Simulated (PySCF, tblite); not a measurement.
# C4H8O2: Lewis adducts, part 3 of 3

tblite 0.8.0 and PySCF 2.14.0. Atoms count from 0. The steps go on from the part before.

## Step 18: Single point (C₄H₈FO₂−, CC(C)[C@@]([O-])(O)F): wB97X-D3(BJ)/ma-def2-TZVP

Geometry: PBE0-D3(BJ)/ma-def2-SVP.

What the job is given:

```
{"job": {"kind": "sp", "xc": "wB97X", "basis": "ma-def2-TZVP", "d3": "d3bj", "grid": 2}, "charge": -1, "multiplicity": 1}
C     -0.532978     1.511173     0.169743
C     -0.216542     0.195201    -0.524256
C     -0.961554    -0.963281     0.127496
C      1.307424    -0.078689    -0.483318
O      1.876428    -0.150739     0.636138
O      1.561450    -1.178668    -1.358600
H     -1.621294     1.698973     0.203388
H     -0.146486     1.481399     1.201690
H     -0.040870     2.348809    -0.344955
H     -0.509799     0.261131    -1.586969
H     -0.747003    -1.909083    -0.392628
H     -2.053756    -0.796577     0.119767
H     -0.631852    -1.072772     1.173823
H      2.365470    -1.541673    -0.967906
F      1.847778     1.100202    -1.312922
```

Log:

```text
coarse grid: 12568 points
cycle   1  E = -407.6274200644  dE =  8.713e-01  |g| = 1.181e+00  |ddm| = 2.738e+00
cycle   2  E = -407.5873592782  dE =  4.006e-02  |g| = 1.390e+00  |ddm| = 2.345e+00
cycle   3  E = -407.8850413105  dE = -2.977e-01  |g| = 1.036e-01  |ddm| = 1.308e+00
cycle   4  E = -407.8864158037  dE = -1.374e-03  |g| = 6.364e-02  |ddm| = 1.708e-01
cycle   5  E = -407.8871089701  dE = -6.932e-04  |g| = 1.156e-02  |ddm| = 6.718e-02
cycle   6  E = -407.8871351552  dE = -2.619e-05  |g| = 4.379e-03  |ddm| = 2.170e-02
cycle   7  E = -407.8871395110  dE = -4.356e-06  |g| = 1.290e-03  |ddm| = 7.968e-03
final grid: 121832 points
cycle   8  E = -407.8834155372  dE = -7.565e-05  |g| = 7.650e-03  |ddm| = 6.694e-02
cycle   9  E = -407.8834132117  dE =  2.325e-06  |g| = 8.697e-03  |ddm| = 1.218e-02
cycle  10  E = -407.8834240590  dE = -1.085e-05  |g| = 6.839e-04  |ddm| = 4.789e-03
cycle  11  E = -407.8834241300  dE = -7.095e-08  |g| = 3.547e-04  |ddm| = 1.427e-03
cycle  12  E = -407.8834241563  dE = -2.636e-08  |g| = 8.349e-05  |ddm| = 6.367e-04
cycle  13  E = -407.8834241578  dE = -1.515e-09  |g| = 3.040e-05  |ddm| = 2.373e-04
converged SCF energy = -407.8834241578
```

Wall time 23 s (1 thread of Arm Neoverse V1, shared host); peak memory 1.2 GiB.

## Step 19: Single point (C4H8FO2−, CC(C)[C@@]([O-])(O)F): wB97X-D3(BJ)/ma-def2-TZVP in toluene

Geometry: PBE0-D3(BJ)/ma-def2-SVP.

Settings changed since step 18:

```diff
@@ -1,2 +1,2 @@
-{"job": {"kind": "sp", "xc": "wB97X", "basis": "ma-def2-TZVP", "d3": "d3bj", "grid": 2}, "charge": -1, "multiplicity": 1}
+{"job": {"kind": "sp", "xc": "wB97X", "basis": "ma-def2-TZVP", "d3": "d3bj", "grid": 2, "solvent": "toluene"}, "charge": -1, "multiplicity": 1}
 C     -0.532978     1.511173     0.169743
```

Log:

```text
final grid: 121832 points
cycle   1  E = -407.9393356999  dE = -9.110e-04  |g| = 1.958e-02  |ddm| = 3.150e-01
cycle   2  E = -407.9394011718  dE = -6.547e-05  |g| = 1.626e-02  |ddm| = 7.706e-02
cycle   3  E = -407.9394471602  dE = -4.599e-05  |g| = 3.334e-03  |ddm| = 1.753e-02
cycle   4  E = -407.9394500412  dE = -2.881e-06  |g| = 1.776e-03  |ddm| = 1.283e-02
cycle   5  E = -407.9394508746  dE = -8.333e-07  |g| = 3.469e-04  |ddm| = 6.093e-03
cycle   6  E = -407.9394509118  dE = -3.718e-08  |g| = 1.265e-04  |ddm| = 1.420e-03
cycle   7  E = -407.9394509153  dE = -3.559e-09  |g| = 4.716e-05  |ddm| = 3.269e-04
converged SCF energy = -407.9394509153
```

Wall time 24 s (1 thread of Arm Neoverse V1, shared host); peak memory 1.6 GiB.

## Step 20: Single point (F−): wB97X-D3(BJ)/ma-def2-TZVP in toluene

Geometry: atom.

What the job is given:

```
{"job": {"kind": "sp", "xc": "wB97X", "basis": "ma-def2-TZVP", "d3": "d3bj", "grid": 2, "solvent": "toluene"}, "charge": -1, "multiplicity": 1}
F      0.000000     0.000000     0.000000
```

Log:

```text
final grid: 11608 points
cycle   1  E = -99.9827286082  dE = -4.131e-04  |g| = 2.356e-02  |ddm| = 6.223e-02
cycle   2  E = -99.9827124940  dE =  1.611e-05  |g| = 2.789e-02  |ddm| = 2.153e-02
cycle   3  E = -99.9828200023  dE = -1.075e-04  |g| = 2.303e-03  |ddm| = 1.038e-02
cycle   4  E = -99.9828214343  dE = -1.432e-06  |g| = 5.257e-05  |ddm| = 3.964e-03
cycle   5  E = -99.9828214347  dE = -4.512e-10  |g| = 2.785e-06  |ddm| = 4.309e-05
converged SCF energy = -99.9828214347
```

It took 0.11 s on 1 thread of Arm Neoverse V1, shared host.

## Step 21: Lewis adducts: wB97X-D3(BJ)/ma-def2-TZVP

This step combines the energies above: geometries from PBE0-D3(BJ)/ma-def2-SVP, zero-point and thermal terms from PBE0-D3(BJ)/ma-def2-SVP.

What the job is given:

```
{"job": {"kind": "la", "atoms": [3], "partners": ["H-", "F-"], "geom": {"xc": "PBE0", "basis": "ma-def2-SVP", "d3": "d3bj", "grid": 1}, "hess": 1, "level": {"xc": "wB97X", "basis": "ma-def2-TZVP", "d3": "d3bj", "solvents": ["toluene"]}}, "charge": 0, "multiplicity": 1}
C     -0.456218     1.466981     0.262411
C     -0.229902     0.140356    -0.445245
C     -0.983988    -1.011494     0.227931
C      1.241233    -0.202529    -0.496983
O      2.086088     0.209308     0.256226
O      1.525204    -1.071263    -1.481713
H     -1.529801     1.704479     0.289458
H     -0.082709     1.425745     1.295896
H      0.065626     2.290786    -0.245204
H     -0.574292     0.206764    -1.490788
H     -0.826447    -1.962676    -0.300257
H     -2.063518    -0.800838     0.237648
H     -0.654835    -1.134366     1.271459
H      2.472723    -1.266482    -1.426365
```

Output (the driver's rows laid out field by field):

```text
Lewis adducts, wB97X-D3(BJ)/ma-def2-TZVP // PBE0-D3(BJ)/ma-def2-SVP

row 1
  formula                 C4H9O2
  charge                  -1
  multiplicity            1
  smiles                  CC(C)[C@H]([O-])O
  kept                    yes
  pieces                  1
  point_group             C1
  partner                 H-
  start_atom              3
  bound_to                3 C 1.143
  nearest                 3 C 1.143
  parent_bonds_kept       yes
  electronic              154.02
  enthalpy                140.66
  free_energy             109.26
  solution                toluene 96.72
  partner_charge          -0.002

row 2
  formula                 C4H8FO2
  charge                  -1
  multiplicity            1
  smiles                  CC(C)[C@@]([O-])(O)F
  kept                    yes
  pieces                  1
  point_group             C1
  partner                 F-
  start_atom              3
  bound_to                3 C 1.539
  nearest                 3 C 1.539
  parent_bonds_kept       yes
  electronic              76.49
  enthalpy                79.7
  free_energy             42.03
  solution                toluene 1.26
  partner_charge          -0.519
```

Wall time 34 min (1 thread of Arm Neoverse V1, shared host).

Some single points behind these values are not shown above.

Energy given off on binding (kJ/mol, gas phase, 298 K for the thermal columns):

```
partner  nearest atom  electronic  enthalpy  free energy
     H-    C3, 1.14 Å       154.0     140.7        109.3
     F-    C3, 1.54 Å        76.5      79.7         42.0
```

Enthalpies in a continuum (kJ/mol, same sign): toluene: H- 96.7, F- 1.3.

## Step 22: What came out

This closing draws on all 3 parts.

```
                                              quantity                  value
             strongest single infrared mode (GFN2-xTB)  1797 cm⁻¹, 436 km/mol
                          zero-point energy (GFN2-xTB)          72.8 kcal/mol
                                           point group                     C1
                  rotational constants (main isotopes)   4.99, 3.02, 2.29 GHz
                 surface potential, least and greatest     -1.61 V and 2.33 V
binding enthalpy (−ΔH), H- (wB97X-D3(BJ)/ma-def2-TZVP)           140.7 kJ/mol
binding enthalpy (−ΔH), F- (wB97X-D3(BJ)/ma-def2-TZVP)            79.7 kJ/mol
```

All 36 modes are real, so the xTB geometry is a minimum. The strongest single mode, at 1797 cm⁻¹, moves mainly C3 and O4. GFN2-xTB is a fitted tight-binding method: band positions and strengths are rough. Its intensities can rank the bands wrongly. Relaxing lowered the energy by 0.041 eV in 4 steps; the close pair that moved most is C2–H12, from 1.088 to 1.101 Å (PBE0/ma-def2-SVP). At wB97X-D3(BJ)/ma-def2-TZVP the binding enthalpy (−ΔH) runs from 79.7 kJ/mol (F-) to 140.7 kJ/mol (H-).
